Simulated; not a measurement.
# SrNi2As2: levels at named points, part 3 of 4

How do gap and band edges of SrNi2As2 move from rung to rung, and at what price?

DFT PBE, scalar-relativistic, plane waves, PAW. Earlier steps stand in the parts before. Steps at another level of theory say so in their titles or inputs.

**4. The relaxation**

The input, input.yaml:

```yaml
crystal:
  lattice:
    - [-2.0573216992, 2.0573216992, 5.4926386785]
    - [2.0573216992, -2.0573216992, 5.4926386785]
    - [2.0573216992, 2.0573216992, -5.4926386785]
  atoms:
    - { symbol: Sr, position: [0.0, 0.0, 0.0] }
    - { symbol: Ni, position: [0.75, 0.25, 0.5] }
    - { symbol: Ni, position: [0.25, 0.75, 0.5] }
    - { symbol: As, position: [0.3564031629, 0.3564031629, 0.0] }
    - { symbol: As, position: [0.6435968371, 0.6435968371, 0.0] }
basis:
  ecutwfc: 420
kpoints:
  mp_grid: { grid: [12, 12, 12] }
hamiltonian:
  xc: pbe
scf:
  occupations: { method: gaussian, width: 0.1 }
output:
  forces: true
  stress: true
  eigenvalues: true
  write_density: true
  write_potential: true
  elf: true
  volumetric_format: npy
relax:
  adjacent_minimum: "off"
  f_tol: 0.005
  max_steps: 80
  cell: { stress_tol: 0.05 }
```

Run with:

```bash
> dft run input.yaml --threads 2 --pin off --max-ram 5120MiB --backend cpu --events-out ev --progress --plain --runs-dir out
```

What it wrote:

```text
Warning: RAYON_NUM_THREADS=2 ignored (pool sized by the plan → 2); use --threads N
Engine: dft, aarch64-unknown-linux-gnu
Pseudopotentials: kind: paw
Pseudopotential: Sr, paw, valence charge 10, recommended cutoff 420 eV (normal), Sr.paw
Pseudopotential: Ni, paw, valence charge 18, recommended cutoff 420 eV (normal), Ni.paw
Pseudopotential: As, paw, valence charge 15, recommended cutoff 420 eV (normal), As.paw
Functional definition: PBE
  parameter kappa = 0.804
  parameter beta = 0.06672455060314922
  exchange = pbe_x(kappa = kappa, mu = beta*pi^2/3)
  correlation = pbe_c(beta = beta)
Crystal: 5 atoms, lattice volume = 92.992 Å³
Basis set: ecut = 420 eV, 1799 PW (Γ), exchange–correlation on 90×90×90 points (8 copies of the dense FFT grid, shifted against one another)
Bands: 46, of which v1, the nominal top of the filled ones, is band 38 counted from 1 (37 counted from 0)
Symmetry: 16 space group operations
Space group: I4/mmm (ITA 139), of the structure as read, at distance tolerance 4.5e-5 Å
k-points: 163 of 1728
Non-local potential: Sr, projectors of the file, l = 0: 3, l = 1: 2, l = 2: 2
Non-local potential: Ni, projectors of the file, l = 0: 3, l = 1: 2, l = 2: 3, l = 3: 1
Non-local potential: As, projectors of the file, l = 0: 2, l = 1: 2, l = 2: 3, l = 3: 1
PAW form: soft (Blöchl's): semilocal exchange-correlation on the pseudo side does not see the compensation charge
PAW one-centre angular grid: Sr, 110 points (default); XC on 64 Gauss nodes
PAW one-centre angular grid: Ni, 590 points (default); XC on 64 Gauss nodes
PAW one-centre angular grid: As, 590 points (default); XC on 64 Gauss nodes
Initial density: superposition of atomic densities (neutral atoms: chi_scale 0, normalization atom), corrected by the library's trained network
Initial wavefunctions: pseudopotential atomic-orbital guess
Functional: x = pbe(κ = 0.804, μ = 0.2195149727645171), c = pbe(β = 0.06672455060314922)
SCF iter   1: F=—  HF=-24939.255491 eV  |F-HF|=—  |Δ(HF+E_count)|=         —  Δρ=3.57e-3  dr2=1.68e-2  ethr=1.77e-3  ⟨swp⟩=7.1  Hψ=31344  notcnv=0  defer=87
preconditioner: auto → Kerker (q_TF=auto, 2.638 Å⁻¹)  [metal: Δε(μ)=0.008 eV  Ē_g=9.213 eV  σ=0.100 eV  W_gap=0.05  n_scr=32 (ndim 8)  ℏωp=23.7 eV  f_vac=0.003  D(μ)=3.79/eV (n_scr^D=32)]
SCF iter   2: F=—  HF=-24939.260362 eV  |F-HF|=—  |Δ(HF+E_count)|=   4.87e-3  Δρ=1.50e-3  dr2=9.51e-4  ethr=2.21e-5  ⟨swp⟩=2.1  Hψ=14327  notcnv=0  defer=97
SCF iter   3: F=—  HF=-24939.260291 eV  |F-HF|=—  |Δ(HF+E_count)|=   7.09e-5  Δρ=5.99e-4  dr2=2.35e-4  ethr=1.25e-6  ⟨swp⟩=2.0  Hψ=10450  notcnv=0  defer=97
SCF iter   4: F=—  HF=-24939.260303 eV  |F-HF|=—  |Δ(HF+E_count)|=   1.23e-5  Δρ=1.83e-4  dr2=4.51e-5  ethr=3.09e-7  ⟨swp⟩=2.6  Hψ=10002  notcnv=0  defer=97
SCF iter   5: F=—  HF=-24939.260346 eV  |F-HF|=—  |Δ(HF+E_count)|=   4.32e-5  Δρ=8.82e-5  dr2=1.21e-5  ethr=5.93e-8  ⟨swp⟩=2.0  Hψ=10949  notcnv=0  defer=97
SCF iter   6: F=—  HF=-24939.260345 eV  |F-HF|=—  |Δ(HF+E_count)|=   1.08e-6  Δρ=6.29e-5  dr2=5.23e-6  ethr=1.60e-8  ⟨swp⟩=2.6  Hψ=11256  notcnv=0  defer=97
SCF iter   7: F=—  HF=-24939.260345 eV  |F-HF|=—  |Δ(HF+E_count)|=   4.83e-7  Δρ=2.38e-5  dr2=9.71e-7  ethr=6.88e-9  ⟨swp⟩=1.4  Hψ=7152  notcnv=0  defer=97
SCF iter   8: F=-24939.260345 eV  HF=-24939.260345 eV  |F-HF|=4.38e-8  |Δ(HF+E_count)|=   1.53e-7  Δρ=4.78e-6  dr2=5.67e-8  ethr=1.32e-10  ⟨swp⟩=13.3  Hψ=61181  notcnv=0
SCF 1 converged in 8 iterations: F = -24939.260345 eV  dr2 = 5.67e-8
relax step   1: F+E_penalty+E_count = -24939.26034457 eV  Δ(F+E_penalty+E_count) = +0.000e0 eV  max|allowed force component| = 2.758e-2 eV/Å  Δτ_max = 0.0000 Å  P = -0.136 GPa  Ω = 92.992 Å³  (8 SCF iters, dr2 threshold 1.00e-7 eV, accepted)
Crystal: 5 atoms, lattice volume = 92.338 Å³
Initial density: handed on by an earlier stage of this run
Initial wavefunctions: those handed on with the density
iter 1 solved again at ethr=9.52e-6 eV; its pass at ethr=3.10e-3 eV (dr2=7.24e-3 eV) is discarded
SCF iter   1: F=—  HF=-24939.265175 eV  |F-HF|=—  |Δ(HF+E_count)|=         —  Δρ=2.61e-3  dr2=7.59e-3  ethr=9.52e-6  ⟨swp⟩=2.0  Hψ=37447  notcnv=0
preconditioner: auto → Kerker (q_TF=auto, 2.641 Å⁻¹)  [metal: Δε(μ)=0.003 eV  Ē_g=9.232 eV  σ=0.100 eV  W_gap=0.02  n_scr=32 (ndim 8)  ℏωp=23.8 eV  f_vac=0.002  D(μ)=3.57/eV (n_scr^D=32)]
SCF iter   2: F=—  HF=-24939.264440 eV  |F-HF|=—  |Δ(HF+E_count)|=   7.35e-4  Δρ=1.11e-3  dr2=1.99e-3  ethr=9.52e-6  ⟨swp⟩=1.0  Hψ=7498  notcnv=0
SCF iter   3: F=—  HF=-24939.264086 eV  |F-HF|=—  |Δ(HF+E_count)|=   3.54e-4  Δρ=3.32e-4  dr2=1.75e-4  ethr=2.62e-6  ⟨swp⟩=2.0  Hψ=9298  notcnv=0
SCF iter   4: F=—  HF=-24939.264112 eV  |F-HF|=—  |Δ(HF+E_count)|=   2.56e-5  Δρ=1.18e-4  dr2=1.44e-5  ethr=2.30e-7  ⟨swp⟩=2.0  Hψ=9656  notcnv=0
SCF iter   5: F=—  HF=-24939.264109 eV  |F-HF|=—  |Δ(HF+E_count)|=   2.72e-6  Δρ=2.65e-5  dr2=1.37e-6  ethr=1.89e-8  ⟨swp⟩=2.4  Hψ=10797  notcnv=0
SCF iter   6: F=-24939.264109 eV  HF=-24939.264109 eV  |F-HF|=1.53e-7  |Δ(HF+E_count)|=   2.88e-8  Δρ=1.33e-5  dr2=2.13e-7  ethr=6.58e-10  ⟨swp⟩=11.9  Hψ=65028  notcnv=0
SCF 2 converged in 6 iterations: F = -24939.264109 eV  dr2 = 2.13e-7
  Residual-converged pass: ⟨swp⟩=1.0  Hψ=8152  notcnv=0  max |occ|·‖R‖ = 7.1e-9 eV (tolerance 1.0e-8 eV)  dr2=2.13e-7  dr2_onsite=1.26e-7  max |Δocc| = 1.2e-10
relax step   2: F+E_penalty+E_count = -24939.26410868 eV  Δ(F+E_penalty+E_count) = -3.764e-3 eV  max|allowed force component| = 1.042e-2 eV/Å  Δτ_max = 0.0090 Å  P = +0.099 GPa  Ω = 92.338 Å³  energy of the carried Pulay correction = +1.113e-4 eV  (6 SCF iters, dr2 threshold 5.00e-7 eV, accepted)
Crystal: 5 atoms, lattice volume = 91.518 Å³
Basis set: ecut = 420 eV, 1765 PW (Γ), exchange–correlation on 90×90×90 points (8 copies of the dense FFT grid, shifted against one another)
iter 1 solved again at ethr=7.23e-5 eV; its pass at ethr=3.10e-3 eV (dr2=5.49e-2 eV) is discarded
SCF iter   1: F=—  HF=-24939.274159 eV  |F-HF|=—  |Δ(HF+E_count)|=         —  Δρ=7.11e-3  dr2=5.51e-2  ethr=7.23e-5  ⟨swp⟩=2.0  Hψ=39518  notcnv=0
preconditioner: auto → Kerker (q_TF=auto, 2.645 Å⁻¹)  [metal: Δε(μ)=0.002 eV  Ē_g=9.266 eV  σ=0.100 eV  W_gap=0.01  n_scr=32 (ndim 8)  ℏωp=23.9 eV  f_vac=0.002  D(μ)=3.44/eV (n_scr^D=32)]
SCF iter   2: F=—  HF=-24939.269355 eV  |F-HF|=—  |Δ(HF+E_count)|=   4.80e-3  Δρ=2.99e-3  dr2=1.49e-2  ethr=7.23e-5  ⟨swp⟩=1.0  Hψ=7502  notcnv=0
SCF iter   3: F=—  HF=-24939.267157 eV  |F-HF|=—  |Δ(HF+E_count)|=   2.20e-3  Δρ=7.03e-4  dr2=1.13e-3  ethr=1.95e-5  ⟨swp⟩=2.0  Hψ=9402  notcnv=0
SCF iter   4: F=—  HF=-24939.267043 eV  |F-HF|=—  |Δ(HF+E_count)|=   1.14e-4  Δρ=3.37e-4  dr2=1.19e-4  ethr=1.49e-6  ⟨swp⟩=2.1  Hψ=10147  notcnv=0
SCF iter   5: F=—  HF=-24939.267067 eV  |F-HF|=—  |Δ(HF+E_count)|=   2.44e-5  Δρ=9.59e-5  dr2=1.66e-5  ethr=1.57e-7  ⟨swp⟩=2.1  Hψ=10195  notcnv=0
SCF iter   6: F=—  HF=-24939.267066 eV  |F-HF|=—  |Δ(HF+E_count)|=   7.34e-7  Δρ=3.09e-5  dr2=1.34e-6  ethr=2.19e-8  ⟨swp⟩=2.0  Hψ=10332  notcnv=0
SCF iter   7: F=—  HF=-24939.267067 eV  |F-HF|=—  |Δ(HF+E_count)|=   1.77e-7  Δρ=1.92e-5  dr2=2.67e-7  ethr=4.80e-10  ⟨swp⟩=12.8  Hψ=78164  notcnv=0
SCF iter   8: F=-24939.267066 eV  HF=-24939.267066 eV  |F-HF|=2.09e-8  |Δ(HF+E_count)|=   1.88e-7  Δρ=6.88e-6  dr2=5.98e-8  ethr=3.51e-10  ⟨swp⟩=9.8  Hψ=58067  notcnv=0
SCF 3 converged in 8 iterations: F = -24939.267066 eV  dr2 = 5.98e-8
relax step   3: F+E_penalty+E_count = -24939.26706640 eV  Δ(F+E_penalty+E_count) = -2.958e-3 eV  max|allowed force component| = 1.227e-2 eV/Å  Δτ_max = 0.0101 Å  P = +0.087 GPa  Ω = 91.518 Å³  energy of the carried Pulay correction = +2.521e-4 eV  (8 SCF iters, dr2 threshold 3.64e-7 eV, accepted)
[... 10 lines left out ...]
relax step   4: F+E_penalty+E_count = -24939.26759570 eV  Δ(F+E_penalty+E_count) = -5.293e-4 eV  max|allowed force component| = 2.121e-2 eV/Å  Δτ_max = 0.0004 Å  P = -0.067 GPa  Ω = 91.852 Å³  energy of the carried Pulay correction = +1.946e-4 eV  (6 SCF iters, dr2 threshold 1.54e-7 eV, accepted)
[... 11 lines left out ...]
relax step   5: F+E_penalty+E_count = -24939.26760617 eV  Δ(F+E_penalty+E_count) = -1.047e-5 eV  max|allowed force component| = 1.190e-2 eV/Å  Δτ_max = 0.0057 Å  P = +0.008 GPa  Ω = 91.975 Å³  energy of the carried Pulay correction = +1.735e-4 eV  (7 SCF iters, dr2 threshold 2.81e-8 eV, accepted)
[... 11 lines left out ...]
relax step   6: F+E_penalty+E_count = -24939.26766144 eV  Δ(F+E_penalty+E_count) = -5.527e-5 eV  max|allowed force component| = 2.121e-6 eV/Å  Δτ_max = 0.0024 Å  P = -0.003 GPa  Ω = 91.897 Å³  energy of the carried Pulay correction = +1.869e-4 eV  (7 SCF iters, dr2 threshold 8.86e-9 eV, accepted)
Initial wavefunctions: pseudopotential atomic-orbital guess (no wavefunctions were taken with the density)
iter 1 solved again at ethr=8.20e-6 eV; its pass at ethr=3.10e-3 eV (dr2=6.24e-3 eV) is discarded
SCF iter   1: F=—  HF=-24939.267156 eV  |F-HF|=—  |Δ(HF+E_count)|=         —  Δρ=1.76e-4  dr2=7.85e-7  ethr=8.20e-6  ⟨swp⟩=2.3  Hψ=46507  notcnv=0
eigensolver tolerance schedule: the retry pair's looser diagonalisation over-reported the residual by 7941.28 of it (diagonalisation noise at an unbounded share of the residual, at the tolerance the schedule requests for it); recorded, not acted on — ethr = c·dr2/N_el stays at c = 1.0e-1
preconditioner: auto → Kerker (q_TF=auto, 2.643 Å⁻¹)  [metal: Δε(μ)=0.004 eV  Ē_g=9.231 eV  σ=0.100 eV  W_gap=0.02  n_scr=32 (ndim 8)  ℏωp=23.9 eV  f_vac=0.001  D(μ)=3.41/eV (n_scr^D=32)]
SCF iter   2: F=—  HF=-24939.267405 eV  |F-HF|=—  |Δ(HF+E_count)|=   2.49e-4  Δρ=9.16e-5  dr2=4.51e-7  ethr=1.03e-9  ⟨swp⟩=4.0  Hψ=21375  notcnv=0
SCF iter   3: F=—  HF=-24939.267454 eV  |F-HF|=—  |Δ(HF+E_count)|=   4.90e-5  Δρ=2.61e-5  dr2=3.88e-8  ethr=5.93e-10  ⟨swp⟩=1.0  Hψ=7500  notcnv=0
SCF iter   4: F=—  HF=-24939.267458 eV  |F-HF|=—  |Δ(HF+E_count)|=   4.37e-6  Δρ=1.02e-6  dr2=1.40e-9  ethr=5.11e-11  ⟨swp⟩=2.0  Hψ=9465  notcnv=0
SCF iter   5: F=—  HF=-24939.267458 eV  |F-HF|=—  |Δ(HF+E_count)|=  5.75e-10  Δρ=6.63e-7  dr2=4.62e-10  ethr=1.84e-12  ⟨swp⟩=2.0  Hψ=13558  notcnv=0
SCF iter   6: F=—  HF=-24939.267458 eV  |F-HF|=—  |Δ(HF+E_count)|=   1.18e-9  Δρ=2.12e-7  dr2=9.83e-11  ethr=1.00e-12  ⟨swp⟩=2.0  Hψ=9195  notcnv=0
SCF iter   7: F=-24939.267458 eV  HF=-24939.267458 eV  |F-HF|=7.28e-12  |Δ(HF+E_count)|=  3.64e-11  Δρ=1.86e-7  dr2=3.62e-11  ethr=1.00e-12  ⟨swp⟩=7.0  Hψ=38850  notcnv=0
SCF 7 converged in 7 iterations: F = -24939.267458 eV  dr2 = 3.62e-11
relax step   7: F+E_penalty+E_count = -24939.26745829 eV  Δ(F+E_penalty+E_count) = +2.031e-4 eV  max|allowed force component| = 5.759e-5 eV/Å  Δτ_max = 0.0000 Å  P = -0.002 GPa  Ω = 91.897 Å³  stress off target by 2.86e-3 GPa  SCF on the basis re-selected at this cell (its energy is not comparable with the rows above)  (7 SCF iters)
basis re-selected at this cell: Δ(F+E_penalty+E_count) = +2.031e-4 eV, ΔP = +0.001 GPa vs the last step (what re-selecting the basis moved, of the pressure what is left beyond the Pulay correction that the steps carried, after the strain that the cell walked since its last selection, with what the two solves' SCF thresholds leave and, on support functions, any second-order correction that the steps lacked; it is no measure of the basis error at this ecutwfc). This SCF's stress stands 2.86e-3 GPa from its target on what of the cell is left free (relax.cell.stress_tol is 5.00e-2 GPa) and its largest allowed force component is 5.76e-5 eV/Å (relax.f_tol is 5.00e-3 eV/Å): within both
SCF converged after 7 iterations
Free energy (F): -24939.267458 eV
Harris-Foulkes:  -24939.267458 eV  (|F-HF|=7.28e-12)
Internal energy: -24939.250408 eV  (E = F + TS)
E sigma→0 (E₀):  -24939.258933 eV
Entropy (-TS):   -0.017050 eV (-3.410 meV/atom)
Fermi energy:    12.628167 eV
--- Per-component energies (eV) ---
  E_band       = -1217.826447
  E_kinetic    = 1022.347789
  E_local      = -14029.032900  (includes V_loc(G=0)·N_el)
  E_nonlocal   = 143.299532
  E_hartree    = 6416.962432
  E_xc         = -502.272849
  E_vxc        = -540.692338  (∫ρ·V_xc dr)
  E_paw        = -9635.787275  (= ΣΔE_a)
  E_vpaw       = -647.674912  (= ΣTr[D̂ρ^β])
  E_aug_tail   = 0.000997  (compensation charges beyond the density's cutoff)
  E_ewald      = -8354.768132
  E_smearing   = -0.017050  (= −TS)
  E_closure    = -0.000000  (closes the sum)
  Σ components = -24939.267458   (vs F -24939.267458, Δ=0.00e0)
--- Forces (eV/Å), atoms counted from 1 ---
  atom   1  Sr    -0.00000000     0.00000000     0.00000000
  atom   2  Ni    -0.00000000    -0.00000000     0.00000000
  atom   3  Ni     0.00000000     0.00000000     0.00000000
  atom   4  As    -0.00000000     0.00000000    -0.00005759
  atom   5  As     0.00000000     0.00000000     0.00005759
  max |Σ_I F_I| component: 5.20e-18 eV/Å
--- Stress (GPa, compression-positive) ---
       -0.002857       0.000000       0.000000
        0.000000      -0.002857       0.000000
        0.000000       0.000000      -0.000107
  P = ⅓ Tr σ = -0.0019 GPa (-0.019 kbar)
--- Band table (eV; the first three rows and the last of 163) ---
  k-point 0: bands = ["-90.4719", "-90.4697", "-50.9065", "-50.9065", "-50.8898", "-50.8898", "-50.8776", "-50.8744", "-23.1023", "-23.0892", "-23.0892", "-23.0884", "-23.0868", "-23.0868", "-23.0419", "-23.0411", "-23.0319", "-23.0294", "-22.5527", "-4.6344", "-4.5815", "-4.5815", "-0.1253", "2.2053", "7.0597", "9.0884", "9.0884", "9.4094", "9.4151", "9.4151", "9.9400", "10.9962", "11.1973", "11.2294", "11.4127", "11.4127", "11.7740", "13.4226", "13.8215", "13.8215", "15.1583", "15.4502", "15.5274", "17.3416", "17.7466", "18.0349"]
  k-point 1: bands = ["-90.4718", "-90.4698", "-50.9066", "-50.9053", "-50.8910", "-50.8897", "-50.8775", "-50.8745", "-23.1023", "-23.0896", "-23.0893", "-23.0883", "-23.0868", "-23.0867", "-23.0418", "-23.0410", "-23.0318", "-23.0295", "-22.5514", "-4.6296", "-4.6012", "-4.5920", "-0.0277", "2.1810", "7.1435", "8.8991", "9.0980", "9.1632", "9.4480", "9.4683", "9.9899", "10.9736", "11.1782", "11.1924", "11.2760", "11.3599", "11.8805", "12.9568", "13.3517", "14.4995", "15.4089", "15.6860", "16.0066", "17.5437", "17.6202", "17.9871"]
  k-point 2: bands = ["-90.4716", "-90.4700", "-50.9070", "-50.9020", "-50.8944", "-50.8894", "-50.8772", "-50.8748", "-23.1023", "-23.0904", "-23.0894", "-23.0882", "-23.0871", "-23.0864", "-23.0414", "-23.0409", "-23.0318", "-23.0297", "-22.5478", "-4.6477", "-4.6204", "-4.6170", "0.2347", "2.1240", "7.2932", "8.5495", "8.5710", "9.1255", "9.5465", "9.5938", "10.0900", "10.9318", "11.0578", "11.1192", "11.1456", "11.2245", "11.9642", "12.5090", "12.8133", "15.3740", "15.5278", "16.1655", "16.7717", "17.2364", "17.6855", "18.0667"]
  k-point 162: bands = ["-90.4719", "-90.4697", "-50.9065", "-50.9065", "-50.8898", "-50.8898", "-50.8776", "-50.8744", "-23.1033", "-23.0911", "-23.0911", "-23.0875", "-23.0849", "-23.0849", "-23.0423", "-23.0406", "-23.0315", "-23.0299", "-22.5522", "-4.6856", "-4.5822", "-4.5822", "0.6401", "1.1480", "7.8241", "9.1125", "9.1125", "9.2954", "9.2954", "9.4346", "9.9507", "10.6900", "11.2317", "11.5407", "11.5407", "11.7740", "12.6197", "12.8376", "13.5980", "14.4867", "14.4867", "14.6127", "17.2786", "17.3337", "17.7161", "17.7161"]
--- Relaxed structure (6 steps of the walk, 6 accepted, 1 SCFs on fresh bases) ---
  F+E_penalty+E_count = -24939.26745829 eV   max|allowed force component| = 5.759e-5 eV/Å   (the final SCF, on the basis selected at the relaxed cell)
  cell:  # Å, volume = 91.8970 Å³
    - [-2.0734399781520496, 2.0734399781520496, 5.343899172282981]
    - [2.0734399781520496, -2.0734399781520496, 5.343899172282981]
    - [2.0734399781520496, 2.0734399781520496, -5.343899172282981]
  atoms:
    - { symbol: Sr, position: [8.093066315449916e-20, 8.09306631544989e-20, -2.4500396696763564e-34] }
    - { symbol: Ni, position: [0.75, 0.24999999999999994, 0.5] }
    - { symbol: Ni, position: [0.24999999999999994, 0.75, 0.5] }
    - { symbol: As, position: [0.35780806763764395, 0.35780806763764395, 3.3534636642422723e-35] }
    - { symbol: As, position: [0.642191932362356, 0.642191932362356, -2.718681301167032e-35] }
```

It took 3 min on 2 threads of Arm Neoverse V2, shared host; peak memory 0.82 GiB.

Relaxation path:

| step | E - E(step 1) (eV/cell) | largest force component (eV/Å) | pressure (GPa) | volume (Å³) |
| --- | --- | --- | --- | --- |
| 1 | 0.0000 | 0.0276 | -0.14 | 92.99 |
| 2 | -0.0038 | 0.0104 | 0.10 | 92.34 |
| 3 | -0.0067 | 0.0123 | 0.09 | 91.52 |
| 4 | -0.0073 | 0.0212 | -0.07 | 91.85 |
| 5 | -0.0073 | 0.0119 | 0.01 | 91.97 |
| 6 | -0.0073 | 0.0000 | 0.00 | 91.90 |
| 7 | -0.0071 | 0.0001 | 0.00 | 91.90 |

Step 1 is the start. Step 7 repeats the geometry before it on a plane-wave basis chosen anew for that cell, so its energy need not be comparable with the rows above.

Lengths and angles in the start's conventional setting:

|  | before | after | change |
| --- | --- | --- | --- |
| a (Å) | 4.115 | 4.147 | +0.8 % |
| b (Å) | 4.115 | 4.147 | +0.8 % |
| c (Å) | 10.985 | 10.688 | -2.7 % |
| volume (Å³/atom) | 18.60 | 18.38 | -1.2 % |
| shortest distance (Å) | 2.366 | 2.372 | +0.2 % |
| space group (0.01 Å) | I4/mmm | I4/mmm | same |

The run keeps the 16 symmetry operations of the start, so it could not have lowered the symmetry.

The maps below are laid out on this run's own conventional cell (a, b, c = 4.147, 4.147, 10.688 Å).

Density in a lattice plane of the grid's cell (edges 4.15 and 10.69 Å, at 0.000 of the third edge), which holds Sr and Ni and As.

Values in e/Å³, 12 rows by 6 columns:
```
 0.99  0.34  0.08  0.08  0.08  0.34
 0.06  0.09  0.24  0.60  0.24  0.09
 0.30  0.28  2.42 54.44  2.41  0.28
20.84  1.57  0.38  0.60  0.38  1.58
 3.22  0.60  0.14  0.08  0.14  0.60
 0.21  0.14  0.06  0.04  0.06  0.14
 3.22  0.60  0.14  0.08  0.14  0.60
20.84  1.58  0.38  0.60  0.38  1.57
 0.30  0.28  2.41 54.44  2.42  0.28
 0.06  0.09  0.24  0.60  0.24  0.09
 0.99  0.34  0.08  0.08  0.08  0.34
 1.05  1.89  0.10  0.04  0.10  1.89
```
Columns run along the first of these edges and rows up along the second, over one cell in 6 and 12 even steps from the bottom left corner. Atoms in the plane (fractional): Sr at (0.00, 0.00), Ni at (0.50, 0.75), Ni at (0.50, 0.25), As at (0.00, 0.36), As at (0.00, 0.64).

ELF in the same plane.

Values, 12 rows by 6 columns:
```
0.80 0.43 0.08 0.23 0.09 0.43
0.07 0.15 0.19 0.19 0.19 0.15
0.46 0.40 0.24 0.70 0.24 0.40
0.17 0.58 0.29 0.19 0.29 0.58
0.51 0.66 0.49 0.23 0.49 0.66
0.38 0.29 0.13 0.05 0.13 0.29
0.51 0.66 0.49 0.23 0.49 0.66
0.17 0.58 0.29 0.19 0.29 0.58
0.46 0.40 0.24 0.70 0.24 0.40
0.07 0.15 0.19 0.19 0.19 0.15
0.80 0.43 0.09 0.23 0.08 0.43
0.00 0.85 0.09 0.05 0.09 0.85
```
Columns run along the first of these edges and rows up along the second, over one cell in 6 and 12 even steps from the bottom left corner. Atoms in the plane (fractional): Sr at (0.00, 0.00), Ni at (0.50, 0.75), Ni at (0.50, 0.25), As at (0.00, 0.36), As at (0.00, 0.64).

Both are smooth fields of the valence electrons: close to the nuclei they are not physical.

The highest ELF values outside the cores: 0.67 beside As, off the lines to its neighbours, 1.1 Å from As.

[end of part 3 of 4]
